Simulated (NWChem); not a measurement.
# pyrazole (C3H4N2); SMILES [nH]1cccn1

Program: NWChem. Geometry: optimised at PBE0/def2-SVP. B3LYP is NWChem's, with the RPA form of VWN correlation.

For level B3LYP/def2-TZVP:

```
Item                         Value
---------------------------  -----
highest occupied level (eV)  -6.99
orbital gap (eV)              7.21
```

Task: What are these values for level PBE/def2-TZVP?

Result: The highest occupied level (eV) is -6.13 and the orbital gap (eV) is 5.61.
